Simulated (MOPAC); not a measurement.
**One shape, several levels: InBrF2 (SMILES [F][In]([F])[Br])**

Wanted: a comparison of 4 runs (MNDO, PM6, PM6-D3H4, PM7) of InBrF2. 

Program for the calculation: MOPAC 23.2.5.

5 further runs of the same task are left out: 5 set aside as unsound or not needed.

### 1 The molecule

InBrF2: 4 atoms, total charge 0, spin state singlet. As SMILES, `[F][In]([F])[Br]`. The shape is that of a PBE0-D4/def2-TZVP optimisation.

Bond lengths: F1–In2 1.925 Å, In2–F3 1.924 Å, In2–Br4 2.413 Å. Angles: F1–In2–F3 113.7°, F1–In2–Br4 123.2°, F3–In2–Br4 123.2°.

### 2 Energy and forces at MNDO (run 1)

brf2in.mop reads:

```
MNDO 1SCF BONDS DISP GRADIENTS AUX(PRECISION=6) THREADS=1
BrF2In

F 0.769000 1 0.686500 1 1.670900 1
In 0.065500 1 -0.051400 1 0.038600 1
F 0.776000 1 -1.786800 1 -0.394000 1
Br -1.555000 1 1.091500 1 -1.335700 1
```

Command:

```
$ mopac brf2in.mop
```

brf2in.out:

```text
MOPAC v23.2.5
MNDO CALCULATION RESULTS
[...]
           Empirical Formula: F2 In Br  =     4 atoms
      MOLECULAR POINT GROUP   :   C2v
[...]
     SCF FIELD WAS ACHIEVED
[...]
                              SUM =        -41.82655 KCAL/MOL = FINAL HEAT OF FORMATION
          TOTAL ENERGY            =      -1359.73764 EV
          ELECTRONIC ENERGY       =      -2327.49832 EV
          CORE-CORE REPULSION     =        967.76068 EV
          COSMO AREA              =        117.62 SQUARE ANGSTROMS
          COSMO VOLUME            =        101.63 CUBIC ANGSTROMS
          GRADIENT NORM           =         79.63616          =       39.81808 PER ATOM
          IONIZATION POTENTIAL    =         12.846157 EV
          HOMO LUMO ENERGIES (EV) =        -12.846 -3.081
          NO. OF FILLED LEVELS    =         12
          MOLECULAR WEIGHT        =        232.7208         POINT GROUP:  C2v
[...]
              NET ATOMIC CHARGES AND DIPOLE CONTRIBUTIONS
  ATOM NO.   TYPE          CHARGE      No. of ELECS.   s-Pop       p-Pop
    1          F          -0.421637        7.4216     1.86557     5.55607
    2         In           0.919573        2.0804     0.96972     1.11070
    3          F          -0.421634        7.4216     1.86555     5.55609
    4         Br          -0.076302        7.0763     1.98829     5.08801
 DIPOLE           X         Y         Z       TOTAL
 POINT-CHG.    -2.270     1.601    -1.926     3.380
 HYBRID         0.856    -0.604     0.726     1.275
 SUM           -1.414     0.997    -1.200     2.106
[...]
 * JOB ENDED NORMALLY *
[...]
```

It took 0.04 s on 1 thread of Arm Neoverse N1, shared host.

### 3 Energy and gradient at PM6 (run 2)

calc.mop reads:

```
PM6 1SCF BONDS GRADIENTS DISP AUX(PRECISION=6) THREADS=1
BrF2In, PM6

F      0.769000 1     0.686500 1     1.670900 1
In     0.065500 1    -0.051400 1     0.038600 1
F      0.776000 1    -1.786800 1    -0.394000 1
Br    -1.555000 1     1.091500 1    -1.335700 1
```

Command:

```
$ mopac calc.mop
```

calc.out:

```text
MOPAC v23.2.5
PM6 CALCULATION RESULTS
[...]
           Empirical Formula: F2 In Br  =     4 atoms
      MOLECULAR POINT GROUP   :   C2v
[...]
     SCF FIELD WAS ACHIEVED
[...]
                              SUM =       -134.91462 KCAL/MOL = FINAL HEAT OF FORMATION
          TOTAL ENERGY            =      -1227.04595 EV
          ELECTRONIC ENERGY       =      -2148.24836 EV
          CORE-CORE REPULSION     =        921.20241 EV
          COSMO AREA              =        117.62 SQUARE ANGSTROMS
          COSMO VOLUME            =        101.63 CUBIC ANGSTROMS
          GRADIENT NORM           =         51.14074          =       25.57037 PER ATOM
          IONIZATION POTENTIAL    =         11.679759 EV
          HOMO LUMO ENERGIES (EV) =        -11.680 -2.199
          NO. OF FILLED LEVELS    =         12
          MOLECULAR WEIGHT        =        232.7208         POINT GROUP:  C2v
[...]
              NET ATOMIC CHARGES AND DIPOLE CONTRIBUTIONS
  ATOM NO.   TYPE          CHARGE      No. of ELECS.   s-Pop       p-Pop       d-Pop
    1          F          -0.347835        7.3478     1.97467     5.37316
    2         In           0.874557        2.1254     0.89679     1.22865
    3          F          -0.347830        7.3478     1.97467     5.37316
    4         Br          -0.178892        7.1789     1.98514     5.19216     0.00159
 DIPOLE           X         Y         Z       TOTAL
 POINT-CHG.    -0.970     0.684    -0.824     1.445
 HYBRID         0.099    -0.070     0.084     0.147
 SUM           -0.871     0.615    -0.740     1.298
[...]
 * JOB ENDED NORMALLY *
[...]
```

Run time: 0.04 s. Hardware: 1 thread of Arm Neoverse N1, shared host.

### 4 Energy and gradient at PM6-D3H4 (run 3)

input.mop reads:

```
PM6-D3H4 1SCF BONDS GRADIENTS DISP THREADS=1 AUX(PRECISION=6)
BrF2In charge 0

F      0.769000 1     0.686500 1     1.670900 1
In     0.065500 1    -0.051400 1     0.038600 1
F      0.776000 1    -1.786800 1    -0.394000 1
Br    -1.555000 1     1.091500 1    -1.335700 1
```

Command:

```
$ mopac input.mop
```

input.out:

```text
MOPAC v23.2.5
PM6-D3H4 CALCULATION RESULTS
[...]
           Empirical Formula: F2 In Br  =     4 atoms
      MOLECULAR POINT GROUP   :   C2v
[...]
     SCF FIELD WAS ACHIEVED
[...]
                              SUM =       -135.17953 KCAL/MOL = FINAL HEAT OF FORMATION
          TOTAL ENERGY            =      -1227.04595 EV
          ELECTRONIC ENERGY       =      -2148.24836 EV
          CORE-CORE REPULSION     =        921.20241 EV
          COSMO AREA              =        117.62 SQUARE ANGSTROMS
          COSMO VOLUME            =        101.63 CUBIC ANGSTROMS
          GRADIENT NORM           =         50.99095          =       25.49547 PER ATOM
          IONIZATION POTENTIAL    =         11.679759 EV
          HOMO LUMO ENERGIES (EV) =        -11.680 -2.199
          NO. OF FILLED LEVELS    =         12
          MOLECULAR WEIGHT        =        232.7208         POINT GROUP:  C2v
[...]
              NET ATOMIC CHARGES AND DIPOLE CONTRIBUTIONS
  ATOM NO.   TYPE          CHARGE      No. of ELECS.   s-Pop       p-Pop       d-Pop
    1          F          -0.347835        7.3478     1.97467     5.37316
    2         In           0.874557        2.1254     0.89679     1.22865
    3          F          -0.347830        7.3478     1.97467     5.37316
    4         Br          -0.178892        7.1789     1.98514     5.19216     0.00159
 DIPOLE           X         Y         Z       TOTAL
 POINT-CHG.    -0.970     0.684    -0.824     1.445
 HYBRID         0.099    -0.070     0.084     0.147
 SUM           -0.871     0.615    -0.740     1.298
[...]
 * JOB ENDED NORMALLY *
[...]
```

Run time: 0.04 s. Hardware: 1 thread of Arm Neoverse N1, shared host.

### 5 Energy and gradient at PM7 (run 4)

job.mop reads:

```
PM7 1SCF DISP GRADIENTS BONDS AUX(PRECISION=9) THREADS=1
BrF2In, PM7

F 0.769000 1 0.686500 1 1.670900 1
In 0.065500 1 -0.051400 1 0.038600 1
F 0.776000 1 -1.786800 1 -0.394000 1
Br -1.555000 1 1.091500 1 -1.335700 1
```

Command:

```
$ mopac job.mop
```

job.out:

```text
MOPAC v23.2.5
PM7 CALCULATION RESULTS
[...]
           Empirical Formula: F2 In Br  =     4 atoms
      MOLECULAR POINT GROUP   :   C2v
[...]
     SCF FIELD WAS ACHIEVED
[...]
                              SUM =       -133.45380 KCAL/MOL = FINAL HEAT OF FORMATION
          TOTAL ENERGY            =      -1210.57522 EV
          ELECTRONIC ENERGY       =      -2114.61269 EV
          CORE-CORE REPULSION     =        904.03747 EV
          COSMO AREA              =        117.62 SQUARE ANGSTROMS
          COSMO VOLUME            =        101.63 CUBIC ANGSTROMS
          GRADIENT NORM           =         29.63528          =       14.81764 PER ATOM
          IONIZATION POTENTIAL    =         11.054414 EV
          HOMO LUMO ENERGIES (EV) =        -11.054 -1.946
          NO. OF FILLED LEVELS    =         12
          MOLECULAR WEIGHT        =        232.7208         POINT GROUP:  C2v
[...]
              NET ATOMIC CHARGES AND DIPOLE CONTRIBUTIONS
  ATOM NO.   TYPE          CHARGE      No. of ELECS.   s-Pop       p-Pop       d-Pop
    1          F          -0.462009        7.4620     1.96350     5.49851
    2         In           1.043885        1.9561     0.49609     1.46003
    3          F          -0.461994        7.4620     1.96349     5.49850
    4         Br          -0.119882        7.1199     1.92724     5.19149     0.00116
 DIPOLE           X         Y         Z       TOTAL
 POINT-CHG.    -2.205     1.555    -1.871     3.283
 HYBRID         0.927    -0.653     0.786     1.379
 SUM           -1.278     0.902    -1.085     1.904
[...]
 * JOB ENDED NORMALLY *
[...]
```

Run time: 0.04 s. Hardware: 1 thread of Arm Neoverse N1, shared host.

### 6 The series

| run | level | heat of formation (kcal/mol) | dipole moment (D) | HOMO energy (eV) | LUMO energy (eV) | wall time |
| --- | --- | --- | --- | --- | --- | --- |
| 1 | MNDO | -41.83 | 2.11 | -12.85 | -3.08 | 0.04 s |
| 2 | PM6 | -134.91 | 1.30 | -11.68 | -2.20 | 0.04 s |
| 3 | PM6-D3H4 | -135.18 | 1.30 | -11.68 | -2.20 | 0.04 s |
| 4 | PM7 | -133.45 | 1.90 | -11.05 | -1.95 | 0.04 s |

### 7 Outcome

```
                                        quantity            value
                             run 4: total energy     -44.48782 Eh
                            run 4: dipole moment           1.90 D
                              run 4: HOMO energy        -11.05 eV
                              run 4: LUMO energy         -1.95 eV
                            run 4: HOMO–LUMO gap          9.11 eV
                        run 4: dispersion energy     -0.95 kJ/mol
run 4: heat of formation at this unrelaxed shape  -133.5 kcal/mol
                 run 4: largest force on an atom       1.070 eV/Å
```

The dipole moment (its size) runs from 1.30 D (PM6) to 2.11 D (MNDO). The HOMO–LUMO gap runs from 9.11 eV (PM7) to 9.77 eV (MNDO). Force-field and semi-empirical energies have zeros of their own, so their totals don't compare. All runs together took 0.16 s, the longest 0.04 s.
